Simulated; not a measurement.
A first try at a relaxed scan of one distance of ClGaH₂, SMILES [Cl][GaH2], using the DFT code, driven from Python.

Run as a notebook:

```python
import dft as az
import numpy as np

BASIS = "def2-SVP"
XC = "pbe0"
```

```python
geometry_ang = [
    ("Cl", [-1.6931, 0.4095, -0.7847]),
    ("Ga", [0.2702, -0.0455, 0.0984]),
    ("H", [0.484, -1.3943, -0.1301]),
    ("H", [0.9945, 0.9701, 0.7961]),
]
clgah2 = az.Crystal.molecule()
for symbol, xyz in geometry_ang:
    clgah2 = clgah2.atom(symbol, xyz)
```

```python
calculation = clgah2.basis(gaussian=BASIS).functional(XC)
symbols = [site.symbol for site in clgah2.cartesian_sites]
pairs = [(0, 1), (1, 2), (1, 3)]
print("held (A)   E (eV)        ", "  ".join(f"{symbols[i]}{i}-{symbols[j]}{j}" for i, j in pairs))
for length in [1.31, 1.43, 1.54, 1.72, 1.93]:
    summary = calculation.relax(constraints=[az.DistanceConstraint((1, 3), at=length)], force_tolerance=0.02, max_steps=60).run(threads=1).report
    xyz = np.array(summary["positions_ang"])
    print(f"{length:6.2f} {summary['free_energy_ev']:14.5f}  ", "  ".join(f"{np.linalg.norm(xyz[i] - xyz[j]):.3f}" for i, j in pairs))
```

    Traceback (most recent call last):
      File "<cell 3>", line 1, in <module>
        calculation = clgah2.basis(gaussian=BASIS).functional(XC)
                      ^^^^^^^^^^^^
    AttributeError: 'Crystal' object has no attribute 'basis'

Find the fault and give the corrected session.

The fault: settings are called on the crystal, without .calculation(). Mended:

```diff
--- before
+++ after
@@
 # %%
-calculation = clgah2.basis(gaussian=BASIS).functional(XC)
+calculation = clgah2.calculation().basis(gaussian=BASIS).functional(XC)
 symbols = [site.symbol for site in clgah2.cartesian_sites]
```

The cells in order, each with its output:

(earlier cells as before)

**Cell 3**
```python
calculation = clgah2.calculation().basis(gaussian=BASIS).functional(XC)
symbols = [site.symbol for site in clgah2.cartesian_sites]
pairs = [(0, 1), (1, 2), (1, 3)]
print("held (A)   E (eV)        ", "  ".join(f"{symbols[i]}{i}-{symbols[j]}{j}" for i, j in pairs))
for length in [1.31, 1.43, 1.54, 1.72, 1.93]:
    summary = calculation.relax(constraints=[az.DistanceConstraint((1, 3), at=length)], force_tolerance=0.02, max_steps=60).run(threads=1).report
    xyz = np.array(summary["positions_ang"])
    print(f"{length:6.2f} {summary['free_energy_ev']:14.5f}  ", "  ".join(f"{np.linalg.norm(xyz[i] - xyz[j]):.3f}" for i, j in pairs))
```
Output:
```text
held (A)   E (eV)         Cl0-Ga1  Ga1-H2  Ga1-H3
DeckWarning: relax.constraints: the input's atoms, or those drawn, lie off the distances that are held; a relaxation that starts there is brought onto them ahead of its first SCF, by positions alone, an atom by 5.96e-2 Å at the most. With the symmetry detection on, the symmetry is detected on the input's atoms as so [...]
  1.31   -64911.91011   2.162  1.559  1.310
  1.43   -64912.42517   2.160  1.559  1.430
  1.54   -64912.57102   2.157  1.559  1.540
  1.72   -64912.41781   2.153  1.559  1.720
  1.93   -64911.93464   2.148  1.559  1.930
```

Reading the output:
- Total energies depend on the basis set; only differences at equal settings carry meaning.
- Warnings are shown shortened and without file and line.
- The energies are electronic: no zero-point or thermal terms, and the basis set is short of its limit.
- Timing: 29 s on 1 thread of AMD EPYC 9R14 (Zen 4), with other jobs on the host, peak memory 0.2 GiB.

(Lines on the test bed's own set-up are left out of the output.)
